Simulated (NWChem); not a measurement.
# CSe (SMILES [C][Se]) at CCSD(T)/x2c-SVPall-2c (DKH3)

What is the vertical electron affinity of CSe at CCSD(T)/x2c-SVPall-2c (DKH3)? 

The calculation is run with NWChem 7.3.0.

## (1) Starting point

CSe has 2 atoms, charge 0, and is taken as a singlet. SMILES: `[C][Se]`. Geometry: a GFN2-xTB relaxation, a rough one for these elements and not checked as a minimum.

Bond lengths: C1–Se2 1.654 Å.

## (2) A single-point energy at CCSD(T)/x2c-SVPall-2c (DKH3)

The input, cse.xyz:

```xyz
2
CSe
C      0.000000     0.000000     0.000000
Se     0.000000     0.000000     1.654260
```

The input, cse.nw:

```
start cse
title "CSe"
memory stack 880 mb heap 220 mb global 1100 mb

geometry units angstroms noautosym nocenter noautoz
load cse.xyz
end

basis spherical
* library x2c-SVPall-2c
end

relativistic
douglas-kroll dk3
end

scf
maxiter 60
end

ccsd
freeze core 10
maxiter 50
end

task ccsd(t)
```

On the command line:

```console
nwchem cse.nw > cse.out
```

Output:

```text
Northwest Computational Chemistry Package (NWChem) 7.3.0
             --------------------------------------------------------

           Job information
           ---------------

    nwchem branch   = 7.3.0
    use scalapack   = T
    input           = cse.nw
    prefix          = cse.
    data base       = ./cse.db
    status          = startup
    nproc           =        1

           Memory information
           ------------------

    heap     =     28835834 doubles =      220.0 Mbytes
    stack    =    115343359 doubles =      880.0 Mbytes
    global   =    144179200 doubles =     1100.0 Mbytes (distinct from heap & stack)
    total    =    288358393 doubles =     2200.0 Mbytes
    verify   = yes
    hardfail = no

           Directory information
           ---------------------

  0 permanent = .
  0 scratch   = .

[... 27 lines left out ...]
            Nuclear Dipole moment (a.u.)
[... 81 lines left out ...]
 2-e energy   =    1023.306510
[... 10 lines left out ...]
 Final Fock-matrix accuracy:          1.000E-08
[... 14 lines left out ...]
      One-electron energy =  -3559.256979874199
[... 5 lines left out ...]
             Final eigenvalues
[... 235 lines left out ...]
 MP2 Corr. energy:             -0.369672148245492
[... 22 lines left out ...]
  Failed reading restart vector from ./cse.t2
[... 3 lines left out ...]
             energy      energy      error      ampl     ampl      Block
[... 12 lines left out ...]
 CCSD corr. energy:             -0.370709568052775
[... 10 lines left out ...]
 Total SCS-CCSD energy:               -2465.841041100160965
[... 18 lines left out ...]
 pseudo-e(mp4)  -0.21148697621515E-01
 pseudo-e(mp5)   0.27405266270977E-02
        e(t)    -0.18408170994418E-01

 --------------
 CCSD(T) Energy
 --------------
 Reference energy:                   -2465.384000474985442

 CCSD corr. energy:                     -0.370709568052775
 T(CCSD) corr. energy:                  -0.021148697621515
 Total CCSD+T(CCSD) energy:          -2465.775858740659714

 CCSD corr. energy:                     -0.370709568052775
 (T) corr. energy:                      -0.018408170994418
 Total CCSD(T) energy:               -2465.773118214032820

 routine      calls  cpu(0)   cpu-min  cpu-ave  cpu-max   i/o
 aoccsd          1     0.00     0.00     0.00     0.00    0.00
 iterdrv         1     0.01     0.01     0.01     0.01    0.00
 pampt          12     0.02     0.02     0.02     0.02    0.00
[... 16 lines of this table left out ...]
 Total                13.36    13.36    13.36    13.36    0.00

 Task  times  cpu:       30.3s     wall:       30.3s
 Total times  cpu:       30.3s     wall:       30.3s
```

It took 31 s on 1 thread of Intel Xeon Platinum 8488C (Sapphire Rapids), shared host; peak memory 0.12 GiB.

## (3) The doublet anion at the same level

The input, run.xyz:

```xyz
2

C      0.000000     0.000000     0.000000
Se     0.000000     0.000000     1.654260
```

The input, run.py:

```python
from ase.io import read
from ase.calculators.nwchem import NWChem

system = read('run.xyz')

calc = NWChem(
    label='run',
    theory='tce',
    memory='2200 mb',
    basis='x2c-SVPall-2c',
    basispar='spherical',
    charge=-1,
    relativistic={'douglas-kroll': 'dk3'},
    scf={'nopen': '1', 'uhf': None, 'maxiter': '80'},
    tce={'scf': None, 'ccsd(t)': None, 'freeze': 'core 10', 'maxiter': '50'},
    task='energy',
)
system.calc = calc

print("Total energy (eV):", round(system.get_potential_energy(), 6))
```

On the command line:

```console
export ASE_NWCHEM_COMMAND="nwchem PREFIX.nwi > PREFIX.nwo"
python run.py
```

Output:

```text
Total energy (eV): -67096.219856
```

The calculator wrote run.nwi:

```
title "run"

permanent_dir run

scratch_dir run

start run

geometry units angstrom nocenter noautosym noautoz
  C  0.0000000000000000e+00 0.0000000000000000e+00 0.0000000000000000e+00
  Se 0.0000000000000000e+00 0.0000000000000000e+00 1.6542600000000001e+00
end

charge -1

memory 2200 mb

basis spherical noprint
   * library x2c-SVPall-2c
end

relativistic
  douglas-kroll dk3
end
scf
  nopen 1
  uhf
  maxiter 80
end
tce
  scf
  ccsd(t)
  freeze core 10
  maxiter 50
end

task tce energy
```

run.nwo:

```text
Northwest Computational Chemistry Package (NWChem) 7.3.0
             --------------------------------------------------------

           Job information
           ---------------

    nwchem branch   = 7.3.0
    use scalapack   = T
    input           = run.nwi
    prefix          = run.
    data base       = run/run.db
    status          = startup
    nproc           =        1

           Memory information
           ------------------

    heap     =     72089596 doubles =      550.0 Mbytes
    stack    =     72089601 doubles =      550.0 Mbytes
    global   =    144179200 doubles =     1100.0 Mbytes (distinct from heap & stack)
    total    =    288358397 doubles =     2200.0 Mbytes
    verify   = yes
    hardfail = no

           Directory information
           ---------------------

  0 permanent = run
  0 scratch   = run

[... 27 lines left out ...]
            Nuclear Dipole moment (a.u.)
[... 65 lines left out ...]
 1-e energy   =   -3642.719537
[... 7 lines left out ...]
         Quadratically convergent UHF
[... 16 lines left out ...]
       Final UHF  results
[... 3 lines left out ...]
      One electron energy =  -3571.557764984213
[... 1 line left out ...]
 Nuclear repulsion energy =     65.257068898443
[... 43 lines left out ...]
          Final beta eigenvalues
[... 198 lines left out ...]
                     UHF Final Beta Molecular Orbital Analysis
[... 363 lines left out ...]
 CCSD total energy / hartree       =     -2465.727894079176622
[... 1 line left out ...]
 Singles contributions

 Doubles contributions
 CCSD(T)
 Using plain CCSD(T) code
             total no. of tasks           20
 total no. of tasks / no. procs           20
                         wl_min      4096000          12.6
                         wl_max      5451776          13.3
        thresh for no. of tasks           20

 CCSD[T]  correction energy / hartree =        -0.014236186082542
 CCSD[T] correlation energy / hartree =        -0.370590471351789
 CCSD[T] total energy / hartree       =     -2465.742130265259220
 CCSD(T)  correction energy / hartree =        -0.012726255290443
 CCSD(T) correlation energy / hartree =        -0.369080540559691
 CCSD(T) total energy / hartree       =     -2465.740620334467167

 Task  times  cpu:       34.8s     wall:       34.8s
 Total times  cpu:       34.8s     wall:       34.8s
```

It took 36 s on 1 thread of Intel Xeon Platinum 8488C (Sapphire Rapids), shared host; peak memory 0.29 GiB.

## (4) Summary of results

Level: CCSD(T)/x2c-SVPall-2c (DKH3), 10 core orbitals frozen.

| quantity | value |
| --- | --- |
| singlet CSe: total energy | -2465.77312 Eh |
| singlet CSe: HOMO energy (Hartree–Fock orbitals) | -11.61 eV |
| singlet CSe: LUMO energy (Hartree–Fock orbitals) | 1.48 eV |
| singlet CSe: HOMO–LUMO gap (Hartree–Fock orbitals) | 13.09 eV |
| singlet CSe: correlation energy (10 core orbitals frozen) | -389.1 mEh |
| singlet CSe: (T) correction | -18.41 mEh |
| doublet anion: total energy | -2465.74062 Eh |
| doublet anion: HOMO energy (Hartree–Fock orbitals) (highest over α and β) | -0.43 eV |
| doublet anion: LUMO energy (Hartree–Fock orbitals) (lowest over α and β) | 8.85 eV |
| doublet anion: correlation energy (10 core orbitals frozen) | -369.1 mEh |
| doublet anion: (T) correction | -12.73 mEh |
| doublet anion: ⟨S²⟩ | 0.775 |
| vertical electron affinity (to the doublet anion) | -0.884 eV |

What this shows: The anion lies 0.88 eV (85.3 kJ/mol) above the neutral: the electron isn't bound at this level, and such a value depends on the basis. Without diffuse functions anions come out too high. The triples (singlet CSe) make up 4.7 % of the correlation energy. The triples (doublet anion) make up 3.4 % of the correlation energy.
